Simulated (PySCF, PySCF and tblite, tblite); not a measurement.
# ClF2H3OSi2: conformers and averaged spectra, part 2 of 2

PySCF and tblite. Atoms count from 0.

### Step 9. Boltzmann average: properties at KT3/pcSseg-1 in acetonitrile

What the job is given:

```
{"job": {"study": "conf", "smiles": "F[SiH](F)O[SiH2]Cl", "search": {"seed": 9349, "n_embed": 90, "ff_keep": 18, "window": 3.0, "nmax": 10, "temps": [150, 200, 250, 298.15, 400], "t_ref": 298.15, "order": 0.002}, "level": {"nmr": {"xc": "KT3", "basis": "pcSseg-1", "solvent": "acetonitrile"}, "sp": {"xc": "PBE0", "basis": "def2-SVP", "solvent": "acetonitrile"}}, "kind": "conf"}, "charge": 0, "multiplicity": 1}
F      1.974395    -0.746062     1.128179
Si     1.542756    -0.163602    -0.286188
F      2.197664     1.285112    -0.291962
O     -0.040342     0.011258    -0.339402
Si    -1.582362     0.234140     0.134909
Cl    -2.161659    -1.394912     1.124480
H      1.993877    -0.978865    -1.373341
H     -2.294365     0.360565    -1.126905
H     -1.616403     1.398361     1.005051
```

The program printed:

```text
conformer  sym    E(xTB)   E(DFT)   G(298.15 K)  weight  dipole/D
    1     C1      0.086    0.042    0.000   0.4461    2.006
    2     Cs      0.000    0.117    0.342   0.2506    0.901
    3     C1      0.335    0.000    0.229   0.3033    2.813

mean shielding (ppm) by class
class atoms           150 K      200 K      250 K   298.15 K      400 K
  0 F  0,2          312.449    312.449    312.449    312.449    312.449
  1 Si 1            438.478     438.49    438.497    438.501    438.506
  2 O  3             238.32     238.34    238.352    238.359    238.368
  3 Si 4            391.731     391.73    391.729    391.729    391.728
  4 Cl 5            909.561    909.589    909.606    909.615    909.626
  5 H  6             27.264     27.264     27.263     27.263     27.263
  6 H  7,8           26.222     26.221     26.221     26.221     26.221
```

It took 39 s on 1 thread of Arm Neoverse V1, shared host. This counts the runs that the step sums up.

The search (ETKDG and KDG, MMFF94s, GFN2-xTB) embedded 90 structures, kept 4 distinct ones after the force field and 3 after xTB; 3 were carried on (window 3.0 kcal/mol at the search's own energies). Energies: PBE0/def2-SVP in acetonitrile with D3(BJ).

The conformers at 298 K:

```csv
no.,group,mirror pair,ΔE xTB,ΔE DFT,ΔG,weight (%),μ (D),F0–Si1–O3–Si4 (°),Si1–O3–Si4–Cl5 (°),"A, B, C (GHz)"
1,C1,yes,0.09,0.04,0.00,44.6,2.01,26,-69,"4.02, 0.93, 0.80"
2,Cs,no,0.00,0.12,0.34,25.1,0.90,56,180,"4.72, 0.78, 0.76"
3,C1,yes,0.34,0.00,0.23,30.3,2.81,46,30,"3.34, 0.98, 0.91"
```

Energies in kcal/mol. ΔG holds xTB vibrations and rotation, symmetry numbers and mirror pairs.

Weights (%) by temperature:

```csv
no.,150 K,200 K,250 K,298 K,400 K
1,44.1,44.3,44.5,44.6,44.8
3,31.9,31.1,30.6,30.3,29.9
2,24.0,24.5,24.9,25.1,25.3
```

Other ways of weighting, at the same temperature:

```csv
scheme,1,3,2,mean μ (D)
DFT free energy,45,30,25,1.97
"DFT energy, symmetry counted",40,43,18,2.16
DFT energy alone,34,36,30,1.97
"xTB energy, symmetry counted",45,29,26,1.96
xTB free energy,46,19,34,1.78
lowest conformer only,100,0,0,2.01
equal weights,33,33,33,1.91
conformers found from three starts alone,64,0,36,1.61
```

Shifts against references run at the same level (¹H TMS 31.74, ²⁹Si TMS 361.4 ppm of shielding), by class of atoms, at 298 K:

```csv
atoms,environment,no. 1,no. 3,no. 2,average
"H7, H8","hydrogen on a silicon bonded to Cl, O",5.51,5.48,5.57,5.52
H6,"hydrogen on a silicon bonded to 2 F, O",4.49,4.44,4.50,4.48
"F0, F2",fluorine bonded to Si,312.5 (σ),312.4 (σ),312.4 (σ),312.4 (σ)
Si4,"silicon bonded to Cl, O, 2 H",-30.2,-30.4,-30.3,-30.3
Si1,"silicon bonded to 2 F, O, H",-76.7,-76.4,-78.5,-77.1
O3,oxygen bonded to 2 Si,238.2 (σ),237.1 (σ),240.3 (σ),238.4 (σ)
Cl5,chlorine bonded to Si,908 (σ),908 (σ),914 (σ),910 (σ)
```

### Step 10. Shieldings, conformer 1: HF/pcSseg-1

What the job is given:

```
{"job": {"xc": "HF", "basis": "pcSseg-1", "kind": "nmr", "pop": false}, "charge": 0, "multiplicity": 1}
F      1.974395    -0.746062     1.128179
Si     1.542756    -0.163602    -0.286188
F      2.197664     1.285112    -0.291962
O     -0.040342     0.011258    -0.339402
Si    -1.582362     0.234140     0.134909
Cl    -2.161659    -1.394912     1.124480
H      1.993877    -0.978865    -1.373341
H     -2.294365     0.360565    -1.126905
H     -1.616403     1.398361     1.005051
```

The program printed:

```text
final grid: 86136 points
cycle   1  E = -1312.9157265997  dE =  6.334e-01  |g| = 7.926e-01  |ddm| = 2.777e+00
cycle   2  E = -1313.0154929554  dE = -9.977e-02  |g| = 4.494e-01  |ddm| = 7.707e-01
cycle   3  E = -1313.0455365995  dE = -3.004e-02  |g| = 5.227e-02  |ddm| = 2.457e-01
cycle   4  E = -1313.0464034361  dE = -8.668e-04  |g| = 1.356e-02  |ddm| = 8.078e-02
cycle   5  E = -1313.0464616245  dE = -5.819e-05  |g| = 3.856e-03  |ddm| = 2.024e-02
cycle   6  E = -1313.0464660787  dE = -4.454e-06  |g| = 1.284e-03  |ddm| = 5.105e-03
cycle   7  E = -1313.0464666499  dE = -5.712e-07  |g| = 4.158e-04  |ddm| = 1.638e-03
cycle   8  E = -1313.0464667229  dE = -7.300e-08  |g| = 1.007e-04  |ddm| = 6.403e-04
cycle   9  E = -1313.0464667280  dE = -5.170e-09  |g| = 1.870e-05  |ddm| = 1.946e-04
cycle  10  E = -1313.0464667282  dE = -1.842e-10  |g| = 3.361e-06  |ddm| = 4.120e-05
converged SCF energy = -1313.0464667282

GIAO shielding tensors (ppm)
atom      isotropic    diamagn.    paramagn.     s11        s22        s33       span
  0 F      356.234     470.260    -114.026    313.295    330.714    424.694    111.400
  1 Si     470.739     874.622    -403.882    451.877    457.650    502.691     50.814
  2 F      355.897     469.708    -113.811    313.107    330.293    424.291    111.184
  3 O      270.886     399.994    -129.108    216.548    289.974    306.136     89.588
  4 Si     421.253     874.446    -453.193    418.335    422.448    422.976      4.640
  5 Cl     964.084    1148.369    -184.284    829.470   1016.881   1045.901    216.431
  6 H       28.333      29.195      -0.862     24.385     25.428     35.187     10.802
  7 H       27.365      28.433      -1.068     23.028     25.643     33.424     10.396
  8 H       27.236      28.835      -1.600     23.020     25.712     32.974      9.954
```

Wall time 5.2 s (1 thread of Arm Neoverse V1, shared host); peak memory 0.74 GiB.

In short: HOMO -12.67 eV, LUMO 3.54 eV; dipole 2.09 D.

### Step 11. Shieldings, conformer 2: HF/pcSseg-1

What the job is given:

```
{"job": {"xc": "HF", "basis": "pcSseg-1", "kind": "nmr", "pop": false}, "charge": 0, "multiplicity": 1}
F     -2.070724     0.165277    -1.397990
Si    -1.584311     0.016053     0.108400
F     -1.908512     1.439697     0.737856
O     -0.005431    -0.191318     0.112090
Si     1.593480    -0.001124    -0.122493
Cl     2.446523    -1.575097     0.751578
H     -2.243307    -1.052848     0.796394
H      1.973025     1.231879     0.548967
H      1.812819    -0.026526    -1.559982
```

The program printed:

```text
final grid: 86136 points
cycle   1  E = -1312.9165118692  dE =  6.337e-01  |g| = 7.914e-01  |ddm| = 2.773e+00
cycle   2  E = -1313.0160817127  dE = -9.957e-02  |g| = 4.481e-01  |ddm| = 7.675e-01
cycle   3  E = -1313.0458899594  dE = -2.981e-02  |g| = 5.226e-02  |ddm| = 2.443e-01
cycle   4  E = -1313.0467565747  dE = -8.666e-04  |g| = 1.356e-02  |ddm| = 8.066e-02
cycle   5  E = -1313.0468149380  dE = -5.836e-05  |g| = 3.897e-03  |ddm| = 2.021e-02
cycle   6  E = -1313.0468195127  dE = -4.575e-06  |g| = 1.301e-03  |ddm| = 5.178e-03
cycle   7  E = -1313.0468201102  dE = -5.975e-07  |g| = 4.219e-04  |ddm| = 1.690e-03
cycle   8  E = -1313.0468201862  dE = -7.601e-08  |g| = 1.022e-04  |ddm| = 6.599e-04
cycle   9  E = -1313.0468201915  dE = -5.321e-09  |g| = 1.855e-05  |ddm| = 1.979e-04
cycle  10  E = -1313.0468201917  dE = -1.851e-10  |g| = 3.296e-06  |ddm| = 4.114e-05
converged SCF energy = -1313.0468201917

GIAO shielding tensors (ppm)
atom      isotropic    diamagn.    paramagn.     s11        s22        s33       span
  0 F      355.873     469.943    -114.070    313.623    329.919    424.077    110.454
  1 Si     471.718     874.575    -402.857    453.699    457.685    503.770     50.071
  2 F      355.869     469.949    -114.081    313.612    329.923    424.071    110.459
  3 O      272.523     399.843    -127.321    237.459    270.437    309.672     72.212
  4 Si     421.290     874.407    -453.116    417.909    420.172    425.789      7.880
  5 Cl     967.166    1147.992    -180.826    831.716   1020.865   1048.915    217.199
  6 H       28.310      29.207      -0.898     24.260     25.696     34.973     10.713
  7 H       27.264      28.782      -1.519     22.870     25.949     32.972     10.102
  8 H       27.264      28.780      -1.516     22.870     25.950     32.973     10.103
```

It took 5.2 s on 1 thread of Arm Neoverse V1, shared host; peak memory 0.74 GiB.

In short: HOMO -12.67 eV, LUMO 3.51 eV; dipole 0.79 D.

### Step 12. Shieldings, conformer 3: HF/pcSseg-1

What the job is given:

```
{"job": {"xc": "HF", "basis": "pcSseg-1", "kind": "nmr", "pop": false}, "charge": 0, "multiplicity": 1}
F     -1.869344     1.470952    -0.539174
Si    -1.524360     0.191931     0.339793
F     -1.467779     0.769971     1.818737
O     -0.082040    -0.350079    -0.066085
Si     1.503212    -0.393113    -0.441538
Cl     2.466453     1.069140     0.501262
H     -2.498045    -0.848022     0.198561
H      1.564003    -0.206923    -1.883002
H      1.921462    -1.697864     0.046268
```

The program printed:

```text
final grid: 86136 points
cycle   1  E = -1312.9154403101  dE =  6.367e-01  |g| = 7.926e-01  |ddm| = 2.779e+00
cycle   2  E = -1313.0151260954  dE = -9.969e-02  |g| = 4.497e-01  |ddm| = 7.715e-01
cycle   3  E = -1313.0452606630  dE = -3.013e-02  |g| = 5.222e-02  |ddm| = 2.453e-01
cycle   4  E = -1313.0461260595  dE = -8.654e-04  |g| = 1.351e-02  |ddm| = 8.087e-02
cycle   5  E = -1313.0461838583  dE = -5.780e-05  |g| = 3.827e-03  |ddm| = 2.023e-02
cycle   6  E = -1313.0461882275  dE = -4.369e-06  |g| = 1.272e-03  |ddm| = 5.051e-03
cycle   7  E = -1313.0461887825  dE = -5.550e-07  |g| = 4.113e-04  |ddm| = 1.604e-03
cycle   8  E = -1313.0461888529  dE = -7.035e-08  |g| = 1.001e-04  |ddm| = 6.212e-04
cycle   9  E = -1313.0461888580  dE = -5.098e-09  |g| = 1.879e-05  |ddm| = 1.917e-04
cycle  10  E = -1313.0461888581  dE = -1.855e-10  |g| = 3.427e-06  |ddm| = 4.156e-05
converged SCF energy = -1313.0461888581

GIAO shielding tensors (ppm)
atom      isotropic    diamagn.    paramagn.     s11        s22        s33       span
  0 F      356.322     470.113    -113.791    314.910    329.386    424.671    109.761
  1 Si     470.836     874.710    -403.874    453.362    457.558    501.587     48.225
  2 F      355.741     469.989    -114.248    313.184    329.568    424.470    111.286
  3 O      270.454     399.991    -129.537    231.693    272.313    307.355     75.663
  4 Si     421.389     874.461    -453.072    417.181    422.213    424.773      7.593
  5 Cl     964.856    1148.522    -183.666    832.993   1015.793   1045.781    212.788
  6 H       28.374      29.119      -0.745     24.426     25.256     35.440     11.014
  7 H       27.306      28.670      -1.364     23.135     25.594     33.188     10.053
  8 H       27.356      28.470      -1.114     23.053     25.616     33.398     10.345
```

It took 5.2 s on 1 thread of Arm Neoverse V1, shared host; peak memory 0.74 GiB.

In short: HOMO -12.65 eV, LUMO 3.56 eV; dipole 2.97 D.

### Step 13. The ensemble: properties at HF/pcSseg-1

What the job is given:

```
{"job": {"study": "conf", "smiles": "F[SiH](F)O[SiH2]Cl", "search": {"seed": 9349, "n_embed": 90, "ff_keep": 18, "window": 3.0, "nmax": 10, "temps": [150, 200, 250, 298.15, 400], "t_ref": 298.15, "order": 0.002}, "level": {"nmr": {"xc": "HF", "basis": "pcSseg-1"}, "change": "HF/pcSseg-1", "top": 4}, "kind": "conf"}, "charge": 0, "multiplicity": 1}
F      1.974395    -0.746062     1.128179
Si     1.542756    -0.163602    -0.286188
F      2.197664     1.285112    -0.291962
O     -0.040342     0.011258    -0.339402
Si    -1.582362     0.234140     0.134909
Cl    -2.161659    -1.394912     1.124480
H      1.993877    -0.978865    -1.373341
H     -2.294365     0.360565    -1.126905
H     -1.616403     1.398361     1.005051
```

The program printed:

```text
conformer  sym    E(xTB)   E(DFT)   G(298.15 K)  weight  dipole/D
    1     C1      0.086    0.070    0.000   0.4540    2.092
    2     Cs      0.000    0.000    0.197   0.3257    0.792
    3     C1      0.335    0.228    0.428   0.2203    2.970

mean shielding (ppm) by class
class atoms           150 K      200 K      250 K   298.15 K      400 K
  0 F  0,2          355.984    355.989    355.993    355.995    355.998
  1 Si 1            471.139    471.109    471.091    471.079    471.064
  2 O  3            271.457    271.391     271.35    271.324    271.288
  3 Si 4             421.29    421.292    421.294    421.295    421.297
  4 Cl 5             965.42    965.337    965.289    965.258    965.216
  5 H  6             28.331     28.332     28.334     28.334     28.335
  6 H  7,8           27.291     27.293     27.294     27.295     27.296
```

Run time: 16 s. Hardware: 1 thread of Arm Neoverse V1, shared host. This counts the runs that the step sums up.

Against the first level, at 298 K (shieldings, ppm; largest changes first):

```csv
atoms,KT3/pcSseg-1 in acetonitrile,HF/pcSseg-1,change
Cl5,910,965,+56
"F0, F2",312.4,356.0,+43.5
O3,238.4,271.3,+33.0
Si1,438.5,471.1,+32.6
Si4,391.7,421.3,+29.6
"H7, H8",26.22,27.30,+1.07
H6,27.26,28.33,+1.07
```

Weights: from PBE0/def2-SVP in acetonitrile energies 1: 45 %, 2: 25 %, 3: 30 %; from HF/pcSseg-1 energies 1: 45 %, 2: 33 %, 3: 22 % (with a dispersion term where the level has one and the same thermal terms, so they don't follow from the SCF energies alone). Times: 39 s and 16 s.

### Step 14. What came out

What follows sums up all 2 parts.

```
                                           quantity                                                value
                                         conformers  3; the first in weight is no. 1 (C1), 45 % at 298 K
                            root-mean-square dipole                                               2.10 D
  averaged ¹H shifts (KT3/pcSseg-1 in acetonitrile)                                       5.52, 4.48 ppm
averaged ²⁹Si shifts (KT3/pcSseg-1 in acetonitrile)                                     -30.3, -77.1 ppm
```

**Reading.** Conformer 1 leads with 45 % at 298 K, and its share goes from 44 % at 150 K to 45 % at 400 K. xTB puts no. 2 lowest, DFT no. 3. Among conformers over 5 %, H7, H8 differ by 0.08 ppm, while the average moves by 0.00 ppm from 150 to 400 K. 
